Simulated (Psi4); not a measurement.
# UB97-3c/def2-mTZVP (density fitting) run of AlH2Br (SMILES [H][Al]([H])[Br]), part 2 of 2

Psi4 1.11. The steps go on from the part before.

**3. The charge distribution at UB97-3c/def2-mTZVP (density fitting, ddPCM chloroform)**

albrh2.json reads:

```json
{
 "schema_name": "qcschema_input",
 "schema_version": 1,
 "molecule": {
  "schema_name": "qcschema_molecule",
  "schema_version": 2,
  "symbols": ["Al", "H", "H", "Br"],
  "geometry": [0.16244086, 0.27083555, 0.00234326, 3.06111066, 0.26688602, 0.02252554, -1.21055856, 2.8234776, -0.04011889, -2.01299296, -3.36119917, 0.01523119],
  "molecular_charge": 0,
  "molecular_multiplicity": 1,
  "fix_symmetry": "c1"
 },
 "driver": "energy",
 "model": {
  "method": "b97-3c",
  "basis": "(auto)"
 },
 "keywords": {
  "reference": "uks",
  "ddx": true,
  "ddx_model": "pcm",
  "ddx_solvent": "chloroform",
  "ddx_radii_set": "uff",
  "scf_properties": ["DIPOLE", "ESP_AT_NUCLEI", "MULLIKEN_CHARGES", "QUADRUPOLE", "LOWDIN_CHARGES"]
 }
}
```

The run is started by

```sh
psi4 --qcschema albrh2.json -n 1 --memory 1600MB
```

stdout:

```text
Psi4 1.11 release

  PCM or DDX continuum solvation does not make use of molecular symmetry: further calculations in C1 point group.

   => Loading Basis Set <=

    Name: DEF2-MTZVP
    Role: ORBITAL
    Keyword: BASIS

   => B973C: Empirical Dispersion <=

        s6 =       1.000000
        s8 =       1.500000
        a1 =       0.370000
        a2 =       4.100000
        s9 =       1.000000

         ---------------------------------------------------------
                                   SCF
                              UKS Reference
                        1 Threads,   1525 MiB Core
         ---------------------------------------------------------

  ==> Geometry <==

    Molecular point group: c1
    Full point group: C1

    Geometry (in Bohr), charge = 0, multiplicity = 1:

       Center              X                  Y                   Z               Mass
    ------------   -----------------  -----------------  -----------------  -----------------
         AL           1.576640709945     2.632295056180    -0.009216836864    26.981538530000
         H            4.475310509945     2.628345526180     0.010965443136     1.007825032230
         H            0.203641289945     5.184937106180    -0.051678986864     1.007825032230
         BR          -0.598793110055    -0.999739663820     0.003671093136    78.918337600000

  Running in c1 symmetry.

  Rotational constants: A =      4.81957  B =      0.14938  C =      0.14489 [cm^-1]
  Rotational constants: A = 144487.04268  B =   4478.29465  C =   4343.66681 [MHz]
  Nuclear repulsion =  127.863678716053428

  Charge       = 0
  Multiplicity = 1
  Electrons    = 50
  Nalpha       = 25
  Nbeta        = 25

  ==> Algorithm <==

  SCF Algorithm Type is DF.
  DIIS enabled.
  MOM disabled.
  Fractional occupation disabled.
  Guess Type is SAD.
  Energy threshold   = 1.00e-06
  Density threshold  = 1.00e-06
  Integral threshold = 1.00e-12

  ==> Primary Basis <==

  Basis Set: DEF2-MTZVP
    Blend: DEF2-MTZVP
    Number of shells: 30
    Number of basis functions: 64
    Number of Cartesian functions: 68
    Spherical Harmonics?: true
    Max angular momentum: 2

  ==> DFT Potential <==

   => LibXC <=

    Version 7.1.2

   => Composite Functional: B973C <=

    Deriv               =              1
    GGA                 =           TRUE
    Meta                =          FALSE

    Exchange Hybrid     =          FALSE
    MP2 Hybrid          =          FALSE

   => Exchange-Correlation Functionals <=

   => LibXC Density Thresholds  <==

    XC_GGA_XC_B97_3C:  1.00E-14

   => Molecular Quadrature <=

    Radial Scheme          =       TREUTLER
    Pruning Scheme         =           NONE
    Nuclear Scheme         =       TREUTLER

    Blocking Scheme        =         OCTREE
    BS radius alpha        =              1
    Pruning alpha          =              1
    Radial Points          =             75
    Spherical Points       =            302
    Total Points           =          86768
    Total Blocks           =            708
    Max Points             =            256
    Max Functions          =             63
    Weights Tolerance      =       1.00E-15

   => Loading Basis Set <=

    Name: (DEF2-MTZVP AUX)
    Role: JKFIT
    Keyword: DF_BASIS_SCF

  +----------------------------------------------------------------+
  |                                                                |
  |                        888      888 Y8b    d8Y                 |
  |                        888      888  Y8b  d8Y                  |
  |                        888      888   Y8888Y                   |
  |                    .d88888  .d88888    Y88Y                    |
  |                   d88  888 d88  888    d88b                    |
  |                   888  888 888  888   d8888b                   |
  |                   Y88b 888 Y88b 888  d8Y  Y8b                  |
  |                     Y88888   Y88888 d8Y    Y8b                 |
  |                                                                |
  |                              |
  |                         Version: 0.7.0                         |
  |                                                                |
  +----------------------------------------------------------------+
    enable_fmm              = True
    eta                     = 0.1
    fmm_local_lmax          = 6
    fmm_multipole_lmax      = 9
    incore                  = False
    jacobi_n_diis           = 20
    lmax                    = 9
    logfile                 =
    maxiter                 = 100
    n_lebedev               = 302
    n_proc                  = 1
    shift                   = 0.0
    solvent_kappa           = 0.0
    solvent_epsilon         = 4.7113
    solvent_epsilon_optical = 2.085
    tol                     = 1e-08

    DDX numerical integration setup:

    dft_block_scheme     = ATOMIC
    dft_nuclear_scheme   = BECKE
    dft_pruning_scheme   = ROBUST
    dft_radial_points    = 35
    dft_radial_scheme    = BECKE
    dft_spherical_points = 110

    Cavity sphere setup (in Angstrom):

    Charge       X            Y            Z          Radius
    ------   ----------   ----------   ----------   ----------
     13.00     0.834322     1.392951    -0.004877     2.474450
      1.00     2.368232     1.390861     0.005803     1.587300
      1.00     0.107762     2.743751    -0.027347     1.587300
     35.00    -0.316868    -0.529039     0.001943     2.303950

    Cavity sphere setup (in Bohr):

    Charge       X            Y            Z          Radius
    ------   ----------   ----------   ----------   ----------
     13.00     1.576641     2.632295    -0.009217     4.676033
      1.00     4.475311     2.628346     0.010965     2.999562
      1.00     0.203641     5.184937    -0.051679     2.999562
     35.00    -0.598793    -0.999740     0.003671     4.353835

  ==> Integral Setup <==

  DFHelper Memory: AOs need 0.015 GiB; user supplied 1.004 GiB.
  SCF_SUBTYPE=INCORE selected. In-core MEM_DF algorithm will be used.
  Using in-core AOs.

  ==> MemDFJK: Density-Fitted J/K Matrices <==

    J tasked:                   Yes
    K tasked:                    No
    wK tasked:                   No
    Memory [MiB]:              1027
    Algorithm:                 Core
    Schwarz Cutoff:           1E-12
    Mask sparsity (%):       2.8809
    Fitting Condition:        1E-10

   => Auxiliary Basis Set <=

  Basis Set: (DEF2-MTZVP AUX)
    Blend: DEF2-UNIVERSAL-JKFIT
    Number of shells: 110
    Number of basis functions: 430
    Number of Cartesian functions: 566
    Spherical Harmonics?: true
    Max angular momentum: 5

  Cached 100.0% of DFT collocation blocks in 0.114 [GiB].

  Minimum eigenvalue in the overlap matrix is 1.7491127734E-02.
  Reciprocal condition number of the overlap matrix is 4.1164116600E-03.
    Using symmetric orthogonalization.

  ==> Pre-Iterations <==

  SCF Guess: Superposition of Atomic Densities via on-the-fly atomic UHF (no occupation information).

   -------------------------
    Irrep   Nso     Nmo
   -------------------------
     A         64      64
   -------------------------
    Total      64      64
   -------------------------

  ==> Iterations <==

                           Total Energy        Delta E     RMS |[F,P]|

   @DF-UKS iter SAD: -2816.97281657917438   -2.81697e+03   0.00000e+00
   @DF-UKS iter   1: -2818.23396843877345   -1.26115e+00   2.59786e-02 DIIS/ADIIS
   @DF-UKS iter   2: -2817.97508898855313    2.58879e-01   3.05357e-02 DIIS/ADIIS
   @DF-UKS iter   3: -2818.68011117781634   -7.05022e-01   2.38479e-03 DIIS/ADIIS
   @DF-UKS iter   4: -2818.69492911091129   -1.48179e-02   1.20025e-03 DIIS/ADIIS
   @DF-UKS iter   5: -2818.69839309254394   -3.46398e-03   1.95030e-04 DIIS/ADIIS
   @DF-UKS iter   6: -2818.69850152565368   -1.08433e-04   9.69601e-06 DIIS
   @DF-UKS iter   7: -2818.69850175069450   -2.25041e-07   3.29176e-06 DIIS
   @DF-UKS iter   8: -2818.69850177353464   -2.28401e-08   3.69604e-07 DIIS
  Energy and wave function converged.

  ==> Post-Iterations <==

   Electrons on quadrature grid:
      Nalpha   =   25.0000009856 ; deviation = 9.856e-07
      Nbeta    =   25.0000009856 ; deviation = 9.856e-07
      Ntotal   =   50.0000019712 ; deviation = 1.971e-06

   @Spin Contamination Metric:   7.105427358E-14
   @S^2 Expected:                0.000000000E+00
   @S^2 Observed:                7.105427358E-14
   @S   Expected:                0.000000000E+00
   @S   Observed:                0.000000000E+00

    Orbital Energies [Eh]
    ---------------------

    Alpha Occupied:

       1A   -480.854792     2A    -61.921616     3A    -55.874197
       4A    -55.872840     5A    -55.872338     6A    -55.385722
       7A     -8.444843     8A     -6.324841     9A     -6.319695
      10A     -6.318131    11A     -3.994256    12A     -2.602596
      13A     -2.595554    14A     -2.592026    15A     -2.531708
      16A     -2.530508    17A     -2.529374    18A     -2.525484
      19A     -2.525386    20A     -0.708327    21A     -0.392013
      22A     -0.312274    23A     -0.296317    24A     -0.280689
      25A     -0.259467

    Alpha Virtual:

      26A     -0.076986    27A     -0.021791    28A      0.039347
      29A      0.065196    30A      0.098594    31A      0.156193
      32A      0.160016    33A      0.185945    34A      0.211057
      35A      0.251302    36A      0.252378    37A      0.366212
      38A      0.373254    39A      0.384775    40A      0.422704
      41A      0.432045    42A      0.505635    43A      0.527895
      44A      0.611810    45A      0.626079    46A      0.738830
      47A      0.771088    48A      0.876469    49A      1.027634
      50A      1.516220    51A      1.536544    52A      1.658480
      53A      1.948734    54A      1.977153    55A      2.045647
      56A      2.373773    57A      2.385138    58A      2.543609
      59A      2.549437    60A      2.590757    61A      2.613350
      62A      2.785286    63A      6.368300    64A      7.017870

    Beta Occupied:

       1A   -480.854792     2A    -61.921616     3A    -55.874197
       4A    -55.872840     5A    -55.872338     6A    -55.385722
       7A     -8.444843     8A     -6.324841     9A     -6.319695
      10A     -6.318131    11A     -3.994256    12A     -2.602596
      13A     -2.595554    14A     -2.592026    15A     -2.531708
      16A     -2.530508    17A     -2.529374    18A     -2.525484
      19A     -2.525386    20A     -0.708327    21A     -0.392013
      22A     -0.312274    23A     -0.296317    24A     -0.280689
      25A     -0.259467

    Beta Virtual:

      26A     -0.076986    27A     -0.021791    28A      0.039347
      29A      0.065196    30A      0.098594    31A      0.156193
      32A      0.160016    33A      0.185945    34A      0.211057
      35A      0.251302    36A      0.252378    37A      0.366212
      38A      0.373254    39A      0.384775    40A      0.422704
      41A      0.432045    42A      0.505635    43A      0.527895
      44A      0.611810    45A      0.626079    46A      0.738830
      47A      0.771088    48A      0.876469    49A      1.027634
      50A      1.516220    51A      1.536544    52A      1.658480
      53A      1.948734    54A      1.977153    55A      2.045647
      56A      2.373773    57A      2.385138    58A      2.543609
      59A      2.549437    60A      2.590757    61A      2.613350
      62A      2.785286    63A      6.368300    64A      7.017870

    Final Occupation by Irrep:
              A
    DOCC [    25 ]
    SOCC [     0 ]
    NA   [    25 ]
    NB   [    25 ]

  @DF-UKS Final Energy: -2818.69850177353464

   => Energetics <=

    Nuclear Repulsion Energy =            127.8636787160534283
    One-Electron Energy =               -4177.2588207032840728
    Two-Electron Energy =                1342.4185153573298521
    DFT Exchange-Correlation Energy =    -111.7075340389562115
    Empirical Dispersion Energy =          -0.0108723477952607
    VV10 Nonlocal Energy =                  0.0000000000000000
    DD Solvation Energy =                 -0.0034687568828501
    Total Energy =                      -2818.6985017735346446

  UHF NO Occupations:
  HONO-2 :   23  A 2.0000000
  HONO-1 :   24  A 2.0000000
  HONO-0 :   25  A 2.0000000
  LUNO+0 :   26  A 0.0000000
  LUNO+1 :   27  A 0.0000000
  LUNO+2 :   28  A 0.0000000
  LUNO+3 :   29  A 0.0000000

Computation Completed

Properties will be evaluated at   0.000000,   0.000000,   0.000000 [a0]

Properties computed using the SCF density matrix

 Electrostatic potentials at the nuclear coordinates:
 ---------------------------------------------
   Center     Electrostatic Potential (a.u.)
 ---------------------------------------------
    1 AL           -44.484074967867
    2  H            -1.133506775288
    3  H            -1.133531726258
    4 BR           -175.880268621296
 ---------------------------------------------

 Multipole Moments:

 ------------------------------------------------------------------------------------
     Multipole            Electronic (a.u.)      Nuclear  (a.u.)        Total (a.u.)
 ------------------------------------------------------------------------------------

 L = 1.  Multiply by 2.5417464519 to convert [e a0] to [Debye]
 Dipole X            :         -3.9634085            4.2175222            0.2541137
 Dipole Y            :         -6.6180103            7.0422301            0.4242198
 Dipole Z            :          0.0351908           -0.0320442            0.0031466
 Magnitude           :                                                    0.4945160

 L = 2.  Multiply by 1.3450342976 to convert [e a0^2] to [Debye ang]
 Quadrupole XX       :        -90.7826993           64.9345826          -25.8481167
 Quadrupole XY       :        -86.9497151           87.7232185            0.7735034
 Quadrupole XZ       :          0.1936054           -0.2272994           -0.0336940
 Quadrupole YY       :       -183.8711962          158.8502563          -25.0209399
 Quadrupole YZ       :          0.7380607           -0.6829848            0.0550759
 Quadrupole ZZ       :        -21.7663961            0.0043670          -21.7620291
 Traceless XX        :          8.0240646           -9.6618193           -1.6377548
 Traceless YY        :        -85.0644323           84.2538543           -0.8105780
 Traceless ZZ        :         77.0403677          -74.5920350            2.4483328

 ------------------------------------------------------------------------------------
  Mulliken Charges: (a.u.)
   Center  Symbol    Alpha    Beta     Spin     Total
       1    AL     6.11568  6.11568  0.00000  0.76863
       2     H     0.59448  0.59448  0.00000 -0.18895
       3     H     0.59452  0.59452  0.00000 -0.18905
       4    BR    17.69532 17.69532  0.00000 -0.39064

   Total alpha = 25.00000, Total beta = 25.00000, Total charge =  0.00000

  Lowdin Charges: (a.u.)
   Center  Symbol    Alpha    Beta     Spin     Total
       1    AL     6.18407  6.18407  0.00000  0.63186
       2     H     0.59923  0.59923  0.00000 -0.19846
       3     H     0.59924  0.59924  0.00000 -0.19849
       4    BR    17.61746 17.61746  0.00000 -0.23492

  Total alpha = 25.00000, Total beta = 25.00000, Total charge =  0.00000

	total time  =         10 seconds =       0.17 minutes

    Psi4 run time: 0:00:09.92
```

The result, in JSON:

```text
{
 "driver": "energy",
 "model": {
  "method": "b97-3c",
  "basis": "(auto)"
 },
 "success": true,
 "return_result": -2818.6985017735346,
 "properties": {
  "calcinfo_nbasis": 64,
  "calcinfo_nmo": 64,
  "calcinfo_nalpha": 25,
  "calcinfo_nbeta": 25,
  "calcinfo_natom": 4,
  "nuclear_repulsion_energy": 127.86367871605343,
  "return_energy": -2818.6985017735346,
  "scf_one_electron_energy": -4177.258820703284,
  "scf_two_electron_energy": 1342.4185153573299,
  "scf_xc_energy": -111.70753403895621,
  "scf_dispersion_correction_energy": -0.010872347795260735,
  "scf_dipole_moment": [0.25411368034610415, 0.42421980646475, 0.003146633480823502],
  "scf_total_energy": -2818.6985017735346,
  "scf_iterations": 8
 }
}
```

Run time: 12 s. Hardware: 1 thread of AMD EPYC 7R43 (Zen 3), shared host; peak memory 0.36 GiB.

Atomic charges (e):

| atom | Löwdin | Mulliken |
| --- | --- | --- |
| Al1 | +0.632 | +0.769 |
| H2 | -0.198 | -0.189 |
| H3 | -0.198 | -0.189 |
| Br4 | -0.235 | -0.391 |

**4. Results**

This closing draws on all 2 parts.

At UB97-3c/def2-mTZVP (density fitting):

| quantity | value |
| --- | --- |
| gas phase: total energy | -2818.69528 Eh |
| gas phase: dipole moment | 1.01 D |
| gas phase: HOMO energy | -7.06 eV |
| gas phase: LUMO energy | -2.38 eV |
| gas phase: HOMO–LUMO gap | 4.68 eV |
| ddPCM, chloroform: total energy | -2818.69850 Eh |
| ddPCM, chloroform: dipole moment | 1.26 D |
| ddPCM, chloroform: HOMO energy | -7.06 eV |
| ddPCM, chloroform: LUMO energy | -2.09 eV |
| ddPCM, chloroform: HOMO–LUMO gap | 4.97 eV |
| ddPCM, chloroform: solvent term in the energy | -9.1 kJ/mol |
| energy change from gas to solvent at fixed shape | -0.088 eV |

In words: The solvent model (ddPCM, chloroform) lowers the energy by 0.09 eV (−8.5 kJ/mol) at the same shape. It holds the electrostatic part alone, without cavity or dispersion terms. Mulliken charges (gas phase) run from -0.36 on Br4 to +0.69 on Al1; they depend strongly on the basis. Mulliken charges (ddPCM, chloroform) run from -0.39 on Br4 to +0.77 on Al1.
